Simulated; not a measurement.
# TaTi: from a guess to a relaxed structure

Where does this trial cell of TaTi go when cell and atoms are let free?

Method: DFT PBE, scalar-relativistic, plane waves, PAW.

## 1. Starting point

It takes space group P-6m2 (No. 187, hexagonal). The conventional cell has a = 3.094 Å, b = 3.094 Å, c = 3.030 Å, α = 90.00°, β = 90.00°, γ = 120.00°. Around Ti (site symmetry -6m2) lie 6 Ta at 2.34 Å. Ta (site symmetry -6m2) has 6 Ti at 2.34 Å as nearest neighbours.

As a file:

```
Ti Ta
1.0
     3.09388    0.00000    0.00000
    -1.54694    2.67938    0.00000
     0.00000    0.00000    3.02965
Ti Ta
1 1
Direct
  0.00000 0.00000 0.00000
  0.33333 0.66667 0.50000
```

A structure generator made this guess: species swapped into a database cell of WN (P-6m2, No. 187), with Ta on the W sites and Ti on the N sites. Lengths come from tabulated atomic sizes and are only a guess.

## 2. Probe: one point on a coarse mesh

File input.yaml:

```yaml
crystal:
  lattice:
    - [3.09388106, 0.0, 0.0]
    - [-1.54694053, 2.67937959, 0.0]
    - [0.0, 0.0, 3.02964812]
  atoms:
    - { symbol: Ti, position: [0.0, 0.0, 0.0] }
    - { symbol: Ta, position: [0.33333333, 0.66666667, 0.5] }
basis:
  ecutwfc: 420
kpoints:
  mp_grid: { grid: [6, 6, 6] }
hamiltonian:
  xc: pbe
scf:
  occupations: { method: gaussian, width: 0.1 }
  lower_state_search: "off"
output:
  forces: true
  stress: true
  eigenvalues: true
```

Launch:

```
> dft run input.yaml --threads 1 --pin off --max-ram 2560MiB --backend cpu --events-out ev --progress --plain --runs-dir out
```

The program printed (excerpt; [...] marks lines left out):

```text
[...]
SCF converged after 6 iterations
Free energy (F): -12427.522606 eV
[...]
E sigma→0 (E₀):  -12427.518611 eV
Entropy (-TS):   -0.007991 eV (-3.995 meV/atom)
Fermi energy:    23.313730 eV
[...]
--- Forces (eV/Å), atoms counted from 1 ---
  atom   1  Ti    -0.00000000    -0.00000000     0.00000000
  atom   2  Ta     0.00000000     0.00000000     0.00000000
[...]
--- Stress (GPa, compression-positive) ---
       88.709068       0.000000       0.000000
        0.000000      88.709068       0.000000
        0.000000       0.000000     143.079650
  P = ⅓ Tr σ = 106.8326 GPa (1068.326 kbar)
--- Band table (eV; the first three rows and the last of 28) ---
  k-point 0: bands = ["-43.5137", "-32.1801", "-11.0272", "-10.4551", "-10.4551", "-8.1514", "-8.1514", "-7.6458", "15.9052", "17.5033", "22.5368", "22.5368", "23.4100", "23.4100", "25.5445", "25.5445", "27.2245"]
[...]
```

Wall time 0.87 s (1 thread of Intel Xeon 6975P-C (Granite Rapids), shared host); peak memory 0.36 GiB.

Read-out: pressure 106.8 GPa, largest force 0.00 eV/Å, gap on this mesh none (metal). A cheap, loose relaxation comes first.

(Part 1 of 3 ends here.)
